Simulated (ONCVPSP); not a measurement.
**An ONCV potential for Cu, from input to tests**

Do these settings give a usable potential? It is generated, then checked for transferability, scattering, ghosts and hardness.

Program: ONCVPSP 4.0.1.1 (patched build). Reference atom: PBE, scalar-relativistic, spherical and spin-unpolarised. All values are calculated.

## (1) Starting point

The settings as typed:

```json
{
  "element": "copper (Cu, Z = 29)",
  "type": "optimised norm-conserving Vanderbilt (ONCV)",
  "frozen core": "[Ne]",
  "valence charge": "19",
  "reference configuration": "3s2 3p6 3d10 4s0.5 (charge +0.5)",
  "partial waves": "3s+4s: rc 1.10 bohr, ncon 4, nbas 7, qcut 10.9 1/bohr, 2 projectors; 3p: rc 0.90 bohr, ncon 4, nbas 8, qcut 12 1/bohr, 2 projectors, debl 2.2 Ha; 3d: rc 0.75 bohr, ncon 4, nbas 9, qcut 13.3 1/bohr, 2 projectors, debl 3.3 Ha",
  "local potential": "polynomial inside 0.50 bohr (lpopt 4, dvloc0 0 Ha)",
  "core correction": "not asked for"
}
```

The nodes and maxima of the atom's own shells, from an earlier all-electron run, set the scale for the radii.

All-electron outer shells of the reference configuration (PBE, scalar-relativistic, ld1.x):

| shell | level (eV) | outermost node (bohr) | outermost maximum (bohr) |
| --- | --- | --- | --- |
| 2p | -920.96 | – | 0.16 |
| 3s | -118.78 | 0.29 | 0.61 |
| 3p | -76.24 | 0.26 | 0.62 |
| 3d | -9.13 | – | 0.60 |
| 4s | -8.10 | 0.89 | 2.19 |
| 4p | -3.42 | 0.97 | 3.10 |

## (2) The generation run

Contents of Cu.dat:

```
# ATOM AND REFERENCE CONFIGURATION
# atsym  z   nc   nv     iexc    psfile
  Cu 29.00    3    4        4      upf
#
#   n    l    f
    1    0    2.00
    2    0    2.00
    2    1    6.00
    3    0    2.00
    3    1    6.00
    3    2   10.00
    4    0    0.50
#
# PSEUDOPOTENTIAL AND OPTIMIZATION
# lmax
    2
#
#   l,   rc,      ep,       ncon, nbas, qcut
    0    1.10    0.00    4    7   10.90
    1    0.90    0.00    4    8   12.00
    2    0.75    0.00    4    9   13.30
#
# LOCAL POTENTIAL
# lloc, lpopt,  rc(5),   dvloc0
    4    4    0.50    0.00
#
# VANDERBILT-KLEINMAN-BYLANDER PROJECTORs
# l, nproj, debl
    0    2    2.50
    1    2    2.20
    2    2    3.30
#
# MODEL CORE CHARGE
# icmod, fcfact, rcfact
    0    0.00    0.00
#
# LOG DERIVATIVE ANALYSIS
# epsh1, epsh2, depsh
   -6.00    5.00    0.04
#
# OUTPUT GRID
# rlmax, drl
    6.00    0.01
#
# TEST CONFIGURATIONS
# ncnf
    4
# nvcnf
#   n    l    f
    4
    3    0    2.00
    3    1    6.00
    3    2   10.00
    4    0    1.00
#
    4
    3    0    2.00
    3    1    6.00
    3    2   10.00
    4    0    0.00
#
    4
    3    0    2.00
    3    1    6.00
    3    2    9.00
    4    0    0.00
#
    5
    3    0    2.00
    3    1    6.00
    3    2   10.00
    4    0    0.00
    4    1    1.00
#
```

Started as:

```sh
oncvpsp.x < Cu.dat > Cu.out
```

The output, Cu.out (without the consistency checks and plot data):

```text
ONCVPSP  (Optimized Norm-Conservinng Vanderbilt PSeudopotential)
scalar-relativistic version 4.0.1.1, modified

#   n    l    f        energy (Ha)
    1    0    2.00    -3.2542464E+02
    2    0    2.00    -3.9191067E+01
    2    1    6.00    -3.3844494E+01
    3    0    2.00    -4.3652712E+00
    3    1    6.00    -2.8018009E+00
    3    2   10.00    -3.3555824E-01
    4    0    0.50    -2.9759291E-01

Reference configufation results
  iterations    36
  all-electron total energy (Ha)   -1.65473295D+03

Begin loop to  construct optimized pseudo wave functions
and semi-local pseudopoentials for all angular momenta

Calculating optimized projector #   1

 for l=   0

    Fraction of norm inside rc  0.915094
    Optimizing pswf for qcut=  10.89 a_B^-1,  ecut=  59.33 Ha
    Residual kinetic energy error=  8.12D-06 Ha

    Energy error per electron        Cutoff
         Ha          eV             Ha
         0.01000     0.27211       33.54
         0.00100     0.02721       44.15
         0.00010     0.00272       51.92
         0.00001     0.00027       59.09

Calculating optimized projector #   2

 for l=   0

    Fraction of norm inside rc  0.028980
    Optimizing pswf for qcut=  10.89 a_B^-1,  ecut=  59.33 Ha
    Residual kinetic energy error=  4.18D-06 Ha

    Energy error per electron        Cutoff
         Ha          eV             Ha
         0.01000     0.27211       11.82
         0.00100     0.02721       36.86
         0.00010     0.00272       47.86
         0.00001     0.00027       56.24

WARNING wellstate: negative energy specified for n= 4 l=  1
WARNING scattering state with energy  0.25000000
WARNING will be used for the first projector

   Wellstate for l =  1  n =  4
     eigenvalue =   0.2500
     asymptotic potential =   0.7500
     half-point radius =  2.7018

Calculating optimized projector #   1

 for l=   1

    Fraction of norm inside rc  0.731413
    Optimizing pswf for qcut=  12.00 a_B^-1,  ecut=  72.01 Ha
    Residual kinetic energy error=  1.96D-05 Ha

    Energy error per electron        Cutoff
         Ha          eV             Ha
         0.01000     0.27211       34.91
         0.00100     0.02721       43.36
         0.00010     0.00272       50.65
         0.00001     0.00027      143.54

Calculating optimized projector #   2

 for l=   1

    Fraction of norm inside rc  0.041755
    Optimizing pswf for qcut=  12.00 a_B^-1,  ecut=  72.01 Ha
    Residual kinetic energy error=  4.56D-06 Ha

    Energy error per electron        Cutoff
         Ha          eV             Ha
         0.01000     0.27211       26.50
         0.00100     0.02721       36.28
         0.00010     0.00272       44.70
         0.00001     0.00027       54.45

   Wellstate for l =  2  n =  5
     eigenvalue =   2.9644
     asymptotic potential =   3.4644
     half-point radius =  2.6913

Calculating optimized projector #   1

 for l=   2

    Fraction of norm inside rc  0.410334
    Optimizing pswf for qcut=  13.30 a_B^-1,  ecut=  88.47 Ha
    Residual kinetic energy error=  1.40D-02 Ha

    Energy error per electron        Cutoff
         Ha          eV             Ha
         0.01000     0.27211       94.05
         0.00100     0.02721      482.98
         0.00010     0.00272      569.81
         0.00001     0.00027      857.73

Calculating optimized projector #   2

 for l=   2

    Fraction of norm inside rc  0.049841
    Optimizing pswf for qcut=  13.30 a_B^-1,  ecut=  88.47 Ha
    Residual kinetic energy error=  4.69D-03 Ha

    Energy error per electron        Cutoff
         Ha          eV             Ha
         0.01000     0.27211       81.12
         0.00100     0.02721      108.84
         0.00010     0.00272      280.24
         0.00001     0.00027      662.75

Construct Vanderbilt / Kleinmman-Bylander projectors

B matrix Hermiticity error, ll=   0
   1   2    4.6065E-04

  Orthonormal projector coefficients  2.8549E+01  3.9888E+00

B matrix Hermiticity error, ll=   1
   1   2    4.1509E-04

  Orthonormal projector coefficients  1.6499E+01  2.4547E+00

B matrix Hermiticity error, ll=   2
   1   2   -3.9019E-04

  Orthonormal projector coefficients -3.7701E+01 -8.2340E+00

Pseudoatom total energy -196.601060

Diagnostic tests using Vanderbilt-Kleinman-Bylander pseudopotentials
  1 or more projectors used as specified by nproj input data

   l    rcore       rmatch      e in        delta e   norm test  slope test

   0   1.1036626   1.1371722  -4.3652712   0.0000032   1.0002295   1.0002228
   0   1.1036626   1.1371722  -0.2975929   0.0000082   1.0000673   1.0000564

   1   0.9005441   0.9278866  -2.8018009  -0.0000399   1.0002099   1.0002595
   1   0.9005441   0.9278866   0.2500000   0.0000336   1.0004819   1.0004819

   2   0.7526024   0.7754530  -0.3355582   0.0000441   1.0001575   1.0001189
   2   0.7526024   0.7754530   2.9644418  -0.0000334   1.0005297   1.0005297

 Testing for bound ghosts
   n   l    E NL Schr. Eq   E Basis Diag.   E Cutoff

   1   0       -4.365268       -4.365220    155.68
   2   0       -0.297585       -0.024390    155.68

   2   1       -2.801841       -2.800555    373.14

   3   2       -0.335514       -0.243488    780.97

 Testing for highly-localized positive-energy ghosts
       l    <radius>/rc     E Basis Diag.   E Cutoff

       0        0.924476       18.162383    155.68  WARNING - GHOST(+)

Test configuration 0

   n   l     f        eae           eps        diff
   1   0  2.0000 -325.42463590
   2   0  2.0000  -39.19106666
   2   1  6.0000  -33.84449351
   3   0  2.0000   -4.36527124   -4.36526805    3.19D-06
   3   1  6.0000   -2.80180085   -2.80184072   -3.99D-05
   3   2 10.0000   -0.33555824   -0.33551415    4.41D-05
   4   0  0.5000   -0.29759291   -0.29758476    8.15D-06

    Total energies and differences
      AE_ref= -1.65473295D+03  AE_tst= -1.65473295D+03  dif=  0.00D+00
      PS_ref= -1.96601060D+02  PS_tst= -1.96601060D+02  dif= -1.19D-12
      PSP excitation error=  1.19D-12

Test configuration 1

psatom: WARNING lschvkbb convergence error n,l,iter=   3   2  43
ea(ii),et,emin,emax -2.265397E-01 -2.038858E-01 -2.038858E-01 -2.038858E-01
run_config: WARNING for fully non-local PS atom, stg. 1
 WARNING no output for configuration 2

Test configuration 2

   n   l     f        eae           eps        diff
   1   0  2.0000 -325.59186900
   2   0  2.0000  -39.35290449
   2   1  6.0000  -34.00678728
   3   0  2.0000   -4.53200588   -4.53165617    3.50D-04
   3   1  6.0000   -2.96913099   -2.96896786    1.63D-04
   3   2 10.0000   -0.50194273   -0.50189999    4.27D-05

    Total energies and differences
      AE_ref= -1.65473295D+03  AE_tst= -1.65454971D+03  dif=  1.83D-01
      PS_ref= -1.96601060D+02  PS_tst= -1.96417823D+02  dif=  1.83D-01
      PSP excitation error=  1.17D-06

Test configuration 3

   n   l     f        eae           eps        diff
   1   0  2.0000 -326.21755518
   2   0  2.0000  -39.99094519
   2   1  6.0000  -34.64342349
   3   0  2.0000   -5.15541721   -5.15565138   -2.34D-04
   3   1  6.0000   -3.58743895   -3.58767535   -2.36D-04
   3   2  9.0000   -1.08881248   -1.08874879    6.37D-05

    Total energies and differences
      AE_ref= -1.65473295D+03  AE_tst= -1.65376575D+03  dif=  9.67D-01
      PS_ref= -1.96601060D+02  PS_tst= -1.95633861D+02  dif=  9.67D-01
      PSP excitation error= -5.86D-06

Test configuration 4

   n   l     f        eae           eps        diff
   1   0  2.0000 -325.35257577
   2   0  2.0000  -39.11764987
   2   1  6.0000  -33.77112875
   3   0  2.0000   -4.29346797   -4.29335878    1.09D-04
   3   1  6.0000   -2.73003682   -2.73003333    3.49D-06
   3   2 10.0000   -0.26287165   -0.26283289    3.88D-05
   4   1  1.0000   -0.06302347   -0.06302012    3.35D-06

    Total energies and differences
      AE_ref= -1.65473295D+03  AE_tst= -1.65469714D+03  dif=  3.58D-02
      PS_ref= -1.96601060D+02  PS_tst= -1.96565242D+02  dif=  3.58D-02
      PSP excitation error= -1.12D-05
```

Wall time 6.3 s (1 thread of Neoverse-N1, shared host).

The projector energies used in the p channel were -2.802, 0.250 Ha; the program set a typed value aside.

Partial waves on a coarse radial grid (AE all-electron, PS pseudo):

| r (bohr) | 3s AE | 3s PS |
| --- | --- | --- |
| 0.055 | 0.1662 | 0.1349 |
| 0.110 | -0.4919 | 0.2715 |
| 0.165 | -0.7049 | 0.4105 |
| 0.220 | -0.5026 | 0.5515 |
| 0.275 | -0.1034 | 0.6916 |
| 0.330 | 0.3290 | 0.8266 |
| 0.385 | 0.7059 | 0.9508 |
| 0.440 | 0.9920 | 1.0581 |
| 0.495 | 1.1821 | 1.1426 |
| 0.550 | 1.2863 | 1.1999 |
| 0.605 | 1.3225 | 1.2279 |
| 0.660 | 1.3074 | 1.2262 |
| 0.715 | 1.2566 | 1.1971 |
| 0.770 | 1.1826 | 1.1448 |
| 0.825 | 1.0951 | 1.0743 |
| 0.880 | 1.0015 | 0.9920 |
| 0.935 | 0.9067 | 0.9033 |
| 0.990 | 0.8144 | 0.8135 |
| 1.045 | 0.7266 | 0.7264 |
| 1.100 | 0.6448 | 0.6447 |
| 1.155 | 0.5697 | 0.5695 |
| 1.210 | 0.5013 | 0.5012 |
| 1.265 | 0.4397 | 0.4396 |
| 1.320 | 0.3847 | 0.3846 |
| 1.375 | 0.3357 | 0.3356 |
| 1.430 | 0.2923 | 0.2922 |

## (3) Transferability, from the output's test configurations

1 test gave no usable energy difference (3s2 3p6 3d10 4s1).

Energies count from the reference configuration 3s2 3p6 3d10 4s0.5; the error is all-electron less pseudo.

| valence configuration | charge | ΔE all-electron (eV) | error AE − PS (meV) |
| --- | --- | --- | --- |
| 3s2 3p6 3d10 4s0 | +1 | 4.986 | 0.0 |
| 3s2 3p6 3d9 4s0 | +2 | 26.319 | -0.2 |
| 3s2 3p6 3d10 4s0 4p1 | 0 | 0.974 | -0.3 |

## (4) Logarithmic derivatives

Taken from the files of the generation run. The phase is arctan(r·R′/R) of the radial function R, unwrapped, with energies in Ha. A pole is an energy at which the radial function vanishes at the test radius. The pseudo phase is shifted by a multiple of π to meet the all-electron one at the reference energy. Levels narrower than the energy grid can be missing from the poles. The last column is the largest difference on the grid between −0.5 and +0.5 Ha.

| channel | radius (bohr) | reference (Ha) | poles AE | poles PS | window around the reference with phases within 0.05 rad (Ha) | largest difference near zero (rad) |
| --- | --- | --- | --- | --- | --- | --- |
| s | 1.12 | -0.30 | -3.19 | -3.19 | the whole range | 0.000 |
| p | 0.91 | -2.80 | 0.80 | 0.80 | the whole range | 0.000 |
| d | 0.76 | -0.34 | none | none | the whole range | 0.000 |

Phases (rad) along the scan:

| E (Ha) | s AE | s PS | d AE | d PS |
| --- | --- | --- | --- | --- |
| -5.96 | 0.343 | 0.343 | 0.817 | 0.817 |
| -5.40 | -0.409 | -0.409 | 0.736 | 0.736 |
| -4.84 | -1.029 | -1.029 | 0.634 | 0.633 |
| -4.28 | -1.325 | -1.325 | 0.504 | 0.504 |
| -3.72 | -1.480 | -1.480 | 0.341 | 0.341 |
| -3.16 | -1.576 | -1.576 | 0.140 | 0.140 |
| -2.60 | -1.645 | -1.645 | -0.094 | -0.094 |
| -2.04 | -1.701 | -1.701 | -0.339 | -0.339 |
| -1.48 | -1.751 | -1.751 | -0.571 | -0.571 |
| -0.92 | -1.800 | -1.800 | -0.771 | -0.771 |
| -0.36 | -1.851 | -1.851 | -0.933 | -0.933 |
| 0.20 | -1.908 | -1.908 | -1.062 | -1.062 |
| 0.76 | -1.976 | -1.976 | -1.164 | -1.164 |
| 1.32 | -2.062 | -2.062 | -1.247 | -1.247 |
| 1.88 | -2.177 | -2.177 | -1.314 | -1.314 |
| 2.44 | -2.338 | -2.339 | -1.371 | -1.371 |
| 3.00 | -2.573 | -2.575 | -1.419 | -1.419 |
| 3.56 | -2.905 | -2.909 | -1.461 | -1.461 |
| 4.12 | -3.303 | -3.310 | -1.498 | -1.498 |
| 4.68 | -3.667 | -3.675 | -1.532 | -1.532 |

## (5) Plane-wave cutoff and ghosts

Read off the output, the cutoffs (Ha) at which the residual kinetic energy of the hardest occupied pseudo-wave falls to 1 and 0.1 mHa per electron: 483 Ha and 570 Ha.

The program's own ghost test: no bound ghost flagged; GHOST(+) flagged for s at 494.2 eV.

Cutoff (Ha) at which the first wave of each channel reaches a given error (Ha per electron):

| error | s | p | d |
| --- | --- | --- | --- |
| 1.0e-02 | 33.5 | 34.9 | 94.1 |
| 3.2e-03 | 39.3 | 39.3 | 233.4 |
| 1.0e-03 | 44.1 | 43.4 | 483.0 |
| 3.2e-04 | 48.2 | 47.0 | 534.1 |
| 1.0e-04 | 51.9 | 50.7 | 569.8 |
| 3.2e-05 | 55.0 | 55.5 | 687.1 |
| 1.0e-05 | 59.1 | 143.5 | 857.7 |

## (6) Outcome

| quantity | value |
| --- | --- |
| cutoffs for 1 and 0.1 mHa per electron, occupied waves | 483 Ha and 570 Ha |
| bound ghosts | none found |
| GHOST(+) flags | s at 494 eV |
| largest test error (AE − PS) | -0.3 meV, for 3s2 3p6 3d10 4s0 4p1 (1 test unsolved) |
| largest phase difference near zero energy, channels read | 0.000 rad |
| projector energies reset by the program | p: -2.802, 0.250 Ha |

What this shows: By total energies transferability is very good where solved: the largest error is 0.3 meV on 1.0 eV, for 3s2 3p6 3d10 4s0 4p1. Of the tests 1 gave no usable energy difference, which is a warning in itself. The potential is very hard: the looser tolerance needs 483 Ha. At the looser tolerance the 3d wave is the slowest; 3s needs 44 Ha. The program's ghost test flags no bound state. Near zero energy the phases of the channels with partial waves agree within 0.001 rad. The program also flags highly localised states, GHOST(+) (s). All of this concerns the isolated atom, not yet a solid.
